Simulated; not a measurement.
# GeSe: the cost of one run

Method: DFT PBE, scalar-relativistic, plane waves, PAW.

## Step 1: The starting structure

Symmetry: P-6m2, No. 187, hexagonal system. The conventional cell has a = 3.574 Å, b = 3.574 Å, c = 3.479 Å, α = 90.00°, β = 90.00°, γ = 120.00°. Ge (site symmetry -6m2) has 6 Se at 2.70 Å as nearest neighbours. Se (site symmetry -6m2) has 6 Ge at 2.70 Å as nearest neighbours.

Coordinates:

```cif
data_structure
_symmetry_space_group_name_H-M 'P-6m2'
_symmetry_Int_Tables_number 187
_cell_length_a 3.5738
_cell_length_b 3.5738
_cell_length_c 3.4793
_cell_angle_alpha 90.000
_cell_angle_beta 90.000
_cell_angle_gamma 120.000
_cell_volume 38.49
loop_
_atom_site_label
_atom_site_type_symbol
_atom_site_symmetry_multiplicity
_atom_site_Wyckoff_symbol
_atom_site_fract_x
_atom_site_fract_y
_atom_site_fract_z
_atom_site_occupancy
Ge1 Ge 1 a 0.00000 0.00000 0.00000 1
Se1 Se 1 f 0.66667 0.33333 0.50000 1
```

A structure generator made this guess: species swapped into a database cell of WC (P-6m2, No. 187), with Ge on the W sites and Se on the C sites. Its size is a rough estimate.

## Step 2: A first look at the guess

input.yaml reads:

```yaml
crystal:
  lattice:
    - [3.57384926, 0.0, 0.0]
    - [-1.78692463, 3.09504425, 0.0]
    - [0.0, 0.0, 3.47930292]
  atoms:
    - { symbol: Ge, position: [0.0, 0.0, 0.0] }
    - { symbol: Se, position: [0.66666667, 0.33333333, 0.5] }
basis:
  ecutwfc: 420
kpoints:
  mp_grid: { grid: [6, 6, 6] }
hamiltonian:
  xc: pbe
scf:
  occupations: { method: gaussian, width: 0.1 }
  lower_state_search: "off"
output:
  forces: true
  stress: true
  eigenvalues: true
```

Run with:

```console
$ dft run input.yaml --threads 1 --pin off --max-ram 2560MiB --backend cpu --events-out ev --progress --plain --runs-dir out
```

**Question.** How long does this run take on 1 thread of Intel Xeon at 2.70GHz, shared host, and how much memory does it need?

About 3.1 s, with a peak of 0.34 GiB.
